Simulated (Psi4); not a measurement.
# CH3ClFIn (SMILES [CH3][In]([F])[Cl]): OMP2/def2-SVP (core potential, density fitting for correlation), part 2 of 2

Psi4 1.11.

## 3. The distorted shape at the same level

ch3clfin.xyz

```xyz
7
CH3ClFIn
C      0.504720     2.457480     1.028260
In     1.286520     0.659980     0.216660
F      3.201520     0.380580     0.000460
Cl    -0.728400    -2.728700    -1.135500
H     -0.217380     2.879080     0.330160
H      0.004220     2.231780     1.969460
H      1.321820     3.156480     1.196160
```

ch3clfin.py

```python
import psi4

psi4.set_memory('2200 MB')
psi4.set_num_threads(1)
psi4.set_output_file('output.dat', False)

with open('ch3clfin.xyz') as f:
    atoms = ''.join(f.readlines()[2:])
mol = psi4.geometry('0 1\n' + atoms + 'symmetry c1')

psi4.set_options({
    'basis': 'def2-SVP',
    'puream': True,
    'e_convergence': 1e-09,
    'd_convergence': 1e-08,
    'scf_type': 'pk',
    'num_frozen_docc': 11,
})

e = psi4.energy("omp2")
print(f'total energy {e:.8f} hartree = {e * 27.211386:.5f} eV')
for k, v in sorted(psi4.core.scalar_variables().items()):
    print(f'{k:45s} {v:18.10f}')
```

Command:

```
$ python ch3clfin.py
```

output.dat:

```text
Psi4 1.11 release

   => Loading Basis Set <=

    Name: DEF2-SVP
    Role: ORBITAL
    Keyword: BASIS

    !!!  WARNING: ECP capability is in beta. Please check occupations closely.  !!!

         ---------------------------------------------------------
                                   SCF
                              RHF Reference
                        1 Threads,   2098 MiB Core
         ---------------------------------------------------------

  ==> Geometry <==

    Molecular point group: c1
    Full point group: C1

    Geometry (in Angstrom), charge = 0, multiplicity = 1:

       Center              X                  Y                   Z               Mass
    ------------   -----------------  -----------------  -----------------  -----------------
         C           -0.530397718326     2.318993297655     1.022501614730    12.000000000000
         IN           0.251402281674     0.521493297655     0.210901614730   114.903878776000
         F            2.166402281674     0.242093297655    -0.005298385270    18.998403162730
         CL          -1.763517718326    -2.867186702345    -1.141258385270    34.968852682000
         H           -1.252497718326     2.740593297655     0.324401614730     1.007825032230
         H           -1.030897718326     2.093293297655     1.963701614730     1.007825032230
         H            0.286702281674     3.017993297655     1.190401614730     1.007825032230

  Running in c1 symmetry.

  Rotational constants: A =      0.15391  B =      0.02919  C =      0.02465 [cm^-1]
  Rotational constants: A =   4614.03848  B =    875.10738  C =    739.01372 [MHz]
  Nuclear repulsion =  191.377696089421022

  Charge       = 0
  Multiplicity = 1
  Electrons    = 56
  Nalpha       = 28
  Nbeta        = 28

  ==> Algorithm <==

  SCF Algorithm Type is PK.
  DIIS enabled.
  MOM disabled.
  Fractional occupation disabled.
  Guess Type is SAD.
  Energy threshold   = 1.00e-09
  Density threshold  = 1.00e-08
  Integral threshold = 1.00e-12

  ==> Primary Basis <==

  Basis Set: DEF2-SVP
    Blend: DEF2-SVP
    Number of shells: 39
    Number of basis functions: 87
    Number of Cartesian functions: 92
    Spherical Harmonics?: true
    Max angular momentum: 2

  Core potential: DEF2-SVP
    Number of shells: 4
    Number of ECP primitives: 18
    Number of ECP core electrons: 28
    Max angular momentum: 3

  ==> Integral Setup <==

  Using in-core PK algorithm.
   Calculation information:
      Number of atoms:                   7
      Number of AO shells:              39
      Number of primitives:             80
      Number of atomic orbitals:        92
      Number of basis functions:        87

      Integral cutoff                 1.00e-12
      Number of threads:                 1

  Performing in-core PK
  Using 14657412 doubles for integral storage.
  We computed 205096 shell quartets total.
  Whereas there are 304590 unique shell quartets.

  ==> DiskJK: Disk-Based J/K Matrices <==

    J tasked:                  Yes
    K tasked:                  Yes
    wK tasked:                  No
    Memory [MiB]:             1573
    Schwarz Cutoff:          1E-12

  Minimum eigenvalue in the overlap matrix is 1.2515278946E-02.
  Reciprocal condition number of the overlap matrix is 2.3682023602E-03.
    Using symmetric orthogonalization.

  ==> Pre-Iterations <==

  SCF Guess: Superposition of Atomic Densities via on-the-fly atomic UHF (no occupation information).

   -------------------------
    Irrep   Nso     Nmo
   -------------------------
     A         87      87
   -------------------------
    Total      87      87
   -------------------------

  ==> Iterations <==

                        Total Energy        Delta E     RMS |[F,P]|

   @RHF iter SAD:  -785.33521521476337   -7.85335e+02   0.00000e+00
   @RHF iter   1:  -787.20670422025592   -1.87149e+00   6.76142e-03 DIIS/ADIIS
   @RHF iter   2:  -787.36650336514765   -1.59799e-01   4.47470e-03 DIIS/ADIIS
   @RHF iter   3:  -787.42473193342880   -5.82286e-02   5.88412e-04 DIIS/ADIIS
   @RHF iter   4:  -787.42723918128388   -2.50725e-03   2.66426e-04 DIIS/ADIIS
   @RHF iter   5:  -787.42782289973820   -5.83718e-04   8.45998e-05 DIIS
   @RHF iter   6:  -787.42787529122506   -5.23915e-05   1.55220e-05 DIIS
   @RHF iter   7:  -787.42787831220801   -3.02098e-06   4.51813e-06 DIIS
   @RHF iter   8:  -787.42787858457689   -2.72369e-07   1.11384e-06 DIIS
   @RHF iter   9:  -787.42787860483077   -2.02539e-08   3.62105e-07 DIIS
   @RHF iter  10:  -787.42787860751480   -2.68403e-09   1.11230e-07 DIIS
   @RHF iter  11:  -787.42787860788951   -3.74712e-10   5.19285e-08 DIIS
   @RHF iter  12:  -787.42787860798967   -1.00158e-10   3.39065e-08 DIIS
   @RHF iter  13:  -787.42787860808710   -9.74296e-11   1.62205e-08 DIIS
   @RHF iter  14:  -787.42787860811723   -3.01270e-11   2.86445e-09 DIIS
  Energy and wave function converged.

  ==> Post-Iterations <==

    Orbital Energies [Eh]
    ---------------------

    Doubly Occupied:

       1A   -104.645482     2A    -26.261779     3A    -11.330166
       4A    -10.403392     5A     -7.877820     6A     -7.876027
       7A     -7.876025     8A     -5.510783     9A     -3.770972
      10A     -3.767066    11A     -3.762268    12A     -1.509141
      13A     -1.160784    14A     -1.155468    15A     -1.152839
      16A     -1.151297    17A     -1.143467    18A     -1.002211
      19A     -0.901478    20A     -0.658260    21A     -0.647255
      22A     -0.644316    23A     -0.621508    24A     -0.620586
      25A     -0.518878    26A     -0.323813    27A     -0.323581
      28A     -0.298441

    Virtual:

      29A     -0.083783    30A     -0.013322    31A      0.071089
      32A      0.088469    33A      0.181134    34A      0.189275
      35A      0.202363    36A      0.254236    37A      0.258080
      38A      0.321741    39A      0.347994    40A      0.399302
      41A      0.430835    42A      0.453430    43A      0.526712
      44A      0.544605    45A      0.649185    46A      0.699701
[... 12 lines of this table left out ...]
      83A      3.547715    84A     16.312476    85A     16.519942
      86A     17.423951    87A     61.559356

    Final Occupation by Irrep:
              A
    DOCC [    28 ]
    NA   [    28 ]
    NB   [    28 ]

  @RHF Final Energy:  -787.42787860811723

   => Energetics <=

    Nuclear Repulsion Energy =            191.3776960894210220
    One-Electron Energy =               -1543.7809414486703190
    Two-Electron Energy =                 564.9753667511320145
    Total Energy =                       -787.4278786081172257

Computation Completed

Properties will be evaluated at   0.000000,   0.000000,   0.000000 [a0]

Properties computed using the SCF density matrix

 Multipole Moments:

 ------------------------------------------------------------------------------------
     Multipole            Electronic (a.u.)      Nuclear  (a.u.)        Total (a.u.)
 ------------------------------------------------------------------------------------

 L = 1.  Multiply by 2.5417464519 to convert [e a0] to [Debye]
 Dipole X            :         20.2981326          -19.6187818            0.6793508
 Dipole Y            :         30.5157778          -26.1654037            4.3503741
 Dipole Z            :         12.0497590          -10.2170492            1.8327098
 Magnitude           :                                                    4.7692869

 ------------------------------------------------------------------------------------

	total time  =          2 seconds =       0.03 minutes
  Constructing Basis Sets for DFOCC...

   => Loading Basis Set <=

    Name: (DEF2-SVP AUX)
    Role: JKFIT
    Keyword: DF_BASIS_SCF

   => Loading Basis Set <=

    Name: (DEF2-SVP AUX)
    Role: RIFIT
    Keyword: DF_BASIS_CC

  Module DFOCC Options:
  ----------------------------------------------------------------------------
  ACTIVE                        => (empty)
  BASIS_RELATIVISTIC            => (empty)
  BENCH                         => (empty)
  CC_DIIS_MAX_VECS              => (empty)
  CC_DIIS_MIN_VECS              => (empty)
  CC_LAMBDA                     => (empty)
  CC_MAXITER                    => (empty)
  CC_TYPE                       => (empty)
  CHOLESKY                      => FALSE           !
  CHOLESKY_TOLERANCE            => (empty)
  CI_TYPE                       => (empty)
  COMPUT_S2                     => (empty)
  CUBEPROP_BASIS_FUNCTIONS      => (empty)
  CUBEPROP_FILEPATH             => (empty)
  CUBEPROP_ISOCONTOUR_THRESHOLD => (empty)
  CUBEPROP_ORBITALS             => (empty)
  CUBEPROP_TASKS                => (empty)
  CUBIC_BASIS_TOLERANCE         => (empty)
  CUBIC_BLOCK_MAX_POINTS        => (empty)
  CUBIC_GRID_OVERAGE            => (empty)
  CUBIC_GRID_SPACING            => (empty)
  CUTOFF                        => (empty)
  DDX                           => (empty)
  DEBUG                         => (empty)
  DERTYPE                       => (empty)
  DF_BASIS_CC                   => (empty)
  DIE_IF_NOT_CONVERGED          => (empty)
  DKH_ORDER                     => (empty)
  DOCC                          => (empty)
  DO_DIIS                       => (empty)
  DO_LEVEL_SHIFT                => (empty)
  DO_SCS                        => FALSE           !
  DO_SOS                        => FALSE           !
  E3_SCALE                      => (empty)
  EKT_IP                        => (empty)
  EXTERNAL_POTENTIAL_SYMMETRY   => (empty)
  E_CONVERGENCE                 => 1e-09           !
  FREEZE_CORE                   => (empty)
  FREEZE_CORE_POLICY            => (empty)
  FROZEN_DOCC                   => (empty)
  FROZEN_UOCC                   => (empty)
  HESS_TYPE                     => (empty)
  INTEGRAL_CUTOFF               => (empty)
  INTEGRAL_PACKAGE              => (empty)
  LEVEL_SHIFT                   => (empty)
  LINEQ_SOLVER                  => (empty)
  LITERAL_CFOUR                 => (empty)
  LS_THC_BASIS_TOLERANCE        => (empty)
  LS_THC_DF                     => (empty)
  LS_THC_PRUNING_SCHEME         => (empty)
  LS_THC_RADIAL_POINTS          => (empty)
  LS_THC_SPHERICAL_POINTS       => (empty)
  LS_THC_S_EPSILON              => (empty)
  LS_THC_WEIGHTS_TOLERANCE      => (empty)
  MAT_NUM_COLUMN_PRINT          => (empty)
  MAX_MOGRAD_CONVERGENCE        => (empty)
  MAX_RADIAL_MOMENT             => (empty)
  MBIS_D_CONVERGENCE            => (empty)
  MBIS_MAXITER                  => (empty)
  MBIS_PRUNING_SCHEME           => (empty)
  MBIS_RADIAL_POINTS            => (empty)
  MBIS_SPHERICAL_POINTS         => (empty)
  MOLDEN_WITH_VIRTUAL           => (empty)
  MOLDEN_WRITE                  => (empty)
  MO_DIIS_NUM_VECS              => (empty)
  MO_MAXITER                    => (empty)
  MO_STEP_MAX                   => (empty)
  MP2_AMP_TYPE                  => (empty)
  MP2_OS_SCALE                  => (empty)
  MP2_SOS_SCALE                 => (empty)
  MP2_SOS_SCALE2                => (empty)
  MP2_SS_SCALE                  => (empty)
  MP2_TYPE                      => (empty)
  MP_TYPE                       => (empty)
  NAT_ORBS                      => FALSE           !
  NUM_FROZEN_DOCC               => 11              !
  NUM_FROZEN_UOCC               => (empty)
  NUM_GPUS                      => (empty)
  OCC_ORBS_PRINT                => (empty)
  OEPROP                        => (empty)
  OO_SCALE                      => (empty)
  OPT_METHOD                    => (empty)
  ORBITAL_OPTIMIZER_PACKAGE     => (empty)
  ORB_OPT                       => TRUE            !
  ORB_RESP_SOLVER               => (empty)
  ORTH_TYPE                     => (empty)
  PARENT_SYMMETRY               => (empty)
  PCG_BETA_TYPE                 => (empty)
  PCG_CONVERGENCE               => (empty)
  PCG_MAXITER                   => (empty)
  PCM                           => (empty)
  PE                            => (empty)
  PPL_TYPE                      => (empty)
  PRINT                         => (empty)
  PRINT_NOONS                   => (empty)
  PROPERTIES                    => (empty)
  PROPERTIES_ORIGIN             => (empty)
  PUREAM                        => TRUE            !
  QCHF                          => (empty)
  QC_MODULE                     => (empty)
  RAS1                          => (empty)
  RAS2                          => (empty)
  RAS3                          => (empty)
  RAS4                          => (empty)
  READ_SCF_3INDEX               => (empty)
  REGULARIZATION                => (empty)
  REG_PARAM                     => (empty)
  RELATIVISTIC                  => (empty)
  REMP_A                        => (empty)
  RESTRICTED_DOCC               => (empty)
  RESTRICTED_UOCC               => (empty)
  RMS_MOGRAD_CONVERGENCE        => (empty)
  R_CONVERGENCE                 => (empty)
  SCF_TYPE                      => PK              !
  SCREENING                     => (empty)
  SCS_TYPE                      => (empty)
  SOCC                          => (empty)
  SOS_TYPE                      => (empty)
  TRIPLES_IABC_TYPE             => (empty)
  WFN                           => (empty)
  WFN_TYPE                      => DF-OMP2         !
  WRITER_FILE_LABEL             => (empty)
  ZORA_BASIS_TOLERANCE          => (empty)
  ZORA_NR_DEBUG                 => (empty)
  ZORA_PRUNING_SCHEME           => (empty)
  ZORA_RADIAL_POINTS            => (empty)
  ZORA_SPHERICAL_POINTS         => (empty)

	Warning: cc_lambda option is changed to TRUE
	For this residual convergence, default PCG convergence is:     1.00e-07
	For this energy convergence, default RMS orbital gradient is:     3.16e-07
	For this energy convergence, default MAX orbital gradient is:     2.00e-06

 ==============================================================================
 ==============================================================================
 ==============================================================================

                      DF-OMP2 (DF-OO-MP2)

 ==============================================================================
 ==============================================================================
 ==============================================================================

	MO Hessian type is changed to 'HF'
	MO spaces...

	 FC   OCC   VIR   FV
	----------------------
	 11   17    59    0
	Number of basis functions in the DF-HF basis: 552
	Number of basis functions in the DF-CC basis: 314

	Minimum required memory for amplitudes:     23.03 MB

	Computing DF-MP2 energy using SCF MOs (Canonical DF-MP2)...
	=======================================================================
	Nuclear Repulsion Energy (a.u.)    :   191.37769608942102
	DF-HF Energy (a.u.)                :  -787.42787860811723
	REF Energy (a.u.)                  :  -787.42787860811723
	DF-MP2 Correlation Energy (a.u.)   :    -0.55258305568750
	DF-MP2 Total Energy (a.u.)         :  -787.98046166380470
	=======================================================================

	Number of independent-pairs: 1839

 ==============================================================================
 ================ Performing DF-OMP2 iterations... ============================
 ==============================================================================
	            Minimizing DF-MP2-L Functional
	            ------------------------------
 Iter       E_total           DE           RMS MO Grad      MAX MO Grad      RMS T2
 ----    ---------------    ----------     -----------      -----------     ----------
	successfully fired up coupled DIIS...
   1     -787.9978273760     -1.74e-02       8.48e-04         1.70e-02        8.49e-05
   2     -787.9989857919     -1.16e-03       2.48e-04         2.78e-03        1.39e-05
   3     -787.9991460717     -1.60e-04       1.26e-04         2.01e-03        5.54e-06
   4     -787.9991889095     -4.28e-05       8.54e-05         1.60e-03        8.09e-07
   5     -787.9992084541     -1.95e-05       6.96e-05         1.22e-03        2.20e-07
   6     -787.9992322318     -2.38e-05       4.87e-05         6.78e-04        1.73e-07
   7     -787.9992440921     -1.19e-05       3.76e-05         6.56e-04        1.01e-07
   8     -787.9992507907     -6.70e-06       3.20e-05         6.43e-04        9.47e-08
   9     -787.9992556397     -4.85e-06       2.88e-05         6.36e-04        6.30e-08
  10     -787.9992617944     -6.15e-06       2.56e-05         6.28e-04        6.09e-08
[... 57 lines of further cycles ...]
  68     -787.9993524429     -2.75e-09       2.65e-07         5.92e-06        8.53e-10
  69     -787.9993524451     -2.16e-09       2.42e-07         4.84e-06        3.72e-10
  70     -787.9993524471     -2.04e-09       2.06e-07         4.48e-06        1.03e-09
  71     -787.9993524485     -1.37e-09       1.82e-07         4.69e-06        7.57e-10
  72     -787.9993524492     -7.60e-10       1.67e-07         4.52e-06        2.00e-10
  73     -787.9993524498     -5.82e-10       1.51e-07         4.02e-06        1.88e-10
  74     -787.9993524504     -5.40e-10       1.28e-07         2.89e-06        2.89e-10
  75     -787.9993524505     -1.12e-10       1.22e-07         2.54e-06        8.07e-11
  76     -787.9993524507     -1.78e-10       1.12e-07         2.16e-06        1.84e-10
  77     -787.9993524508     -1.16e-10       1.04e-07         1.85e-06        1.55e-10

 ==============================================================================
 ======================== DF-OMP2 ITERATIONS ARE CONVERGED ====================
 ==============================================================================

	Computing MP2 energy using optimized MOs...
	=======================================================================
	Nuclear Repulsion Energy (a.u.)    :   191.37769608942102
	DF-HF Energy (a.u.)                :  -787.42787860811723
	REF Energy (a.u.)                  :  -787.40555368924788
	DF-MP2 Correlation Energy (a.u.)   :    -0.57147384265477
	DF-MP2 Total Energy (a.u.)         :  -787.99935245077199
	=======================================================================

	=======================================================================
	================ DF-OMP2 FINAL RESULTS ================================
	=======================================================================
	Nuclear Repulsion Energy (a.u.)    :   191.37769608942102
	DF-HF Energy (a.u.)                :  -787.42787860811723
	REF Energy (a.u.)                  :  -787.40555368924788
	DF-OMP2 Correlation Energy (a.u.)  :    -0.57147384265807
	Edfomp2 - Eref (a.u.)              :    -0.59379876152741
	DF-OMP2 Total Energy (a.u.)        :  -787.99935245077529
	=======================================================================

	total time  =         53 seconds =       0.88 minutes
```

Standard output:

```text
total energy -787.99935245 hartree = -21442.55455 eV
CURRENT CORRELATION ENERGY                         -0.5714738427
CURRENT ENERGY                                   -787.9993524508
CURRENT REFERENCE ENERGY                         -787.4278786081
DD SOLVATION ENERGY                                 0.0000000000
HF KINETIC ENERGY                                 671.3246864384
HF POTENTIAL ENERGY                             -1458.7525650465
HF TOTAL ENERGY                                  -787.4278786081
HF VIRIAL RATIO                                     2.1729464066
MP2 CORRELATION ENERGY                             -0.5525830557
MP2 DOUBLES ENERGY                                 -0.5525830557
MP2 SINGLES ENERGY                                  0.0000000000
MP2 TOTAL ENERGY                                 -787.9804616638
NUCLEAR REPULSION ENERGY                          191.3776960894
OMP2 CORRELATION ENERGY                            -0.5714738427
OMP2 REFERENCE CORRECTION ENERGY                    0.0223249189
OMP2 TOTAL ENERGY                                -787.9993524508
ONE-ELECTRON ENERGY                             -1543.7809414487
PCM POLARIZATION ENERGY                             0.0000000000
PE ENERGY                                           0.0000000000
SCF ITERATION ENERGY                             -787.4278786081
SCF ITERATIONS                                     14.0000000000
SCF TOTAL ENERGY                                 -787.4278786081
SCS(N)-MP2 CORRELATION ENERGY                     787.4278786081
SCS(N)-MP2 TOTAL ENERGY                             0.0000000000
SCS(N)-OMP2 CORRELATION ENERGY                    787.4278786081
SCS(N)-OMP2 TOTAL ENERGY                            0.0000000000
SCS-MP2 CORRELATION ENERGY                        787.4278786081
SCS-MP2 TOTAL ENERGY                                0.0000000000
SCS-OMP2 CORRELATION ENERGY                       787.4278786081
SCS-OMP2 TOTAL ENERGY                               0.0000000000
SOS-MP2 CORRELATION ENERGY                        787.4278786081
SOS-MP2 TOTAL ENERGY                                0.0000000000
SOS-OMP2 CORRELATION ENERGY                       787.4278786081
SOS-OMP2 TOTAL ENERGY                               0.0000000000
TWO-ELECTRON ENERGY                               564.9753667511
```

It took 56 s on 1 thread of AMD EPYC 7R32 (Zen 2), shared host; peak memory 0.33 GiB.

## 4. Results

What follows sums up all 2 parts.

At OMP2/def2-SVP (core potential, density fitting for correlation), 11 core orbitals frozen:

| quantity | value |
| --- | --- |
| first shape: total energy | -788.14229 Eh |
| first shape: HOMO energy (Hartree–Fock orbitals) | -11.68 eV |
| first shape: LUMO energy (Hartree–Fock orbitals) | 1.34 eV |
| first shape: HOMO–LUMO gap (Hartree–Fock orbitals) | 13.02 eV |
| first shape: correlation energy (11 core orbitals frozen) | -557.0 mEh |
| distorted shape: total energy | -787.99935 Eh |
| distorted shape: HOMO energy (Hartree–Fock orbitals) | -8.12 eV |
| distorted shape: LUMO energy (Hartree–Fock orbitals) | -2.28 eV |
| distorted shape: HOMO–LUMO gap (Hartree–Fock orbitals) | 5.84 eV |
| distorted shape: correlation energy (11 core orbitals frozen) | -571.5 mEh |
| energy change with the In2–Cl4 bond stretched from 2.316 to 4.168 Å | 3.890 eV |

**Reading.** With the In2–Cl4 bond stretched from 2.316 to 4.168 Å the energy rises by 3.89 eV (375 kJ/mol). The first shape isn't relaxed at this level, so the change isn't measured from a minimum. A restricted reference can't describe the breaking bond well at this length.
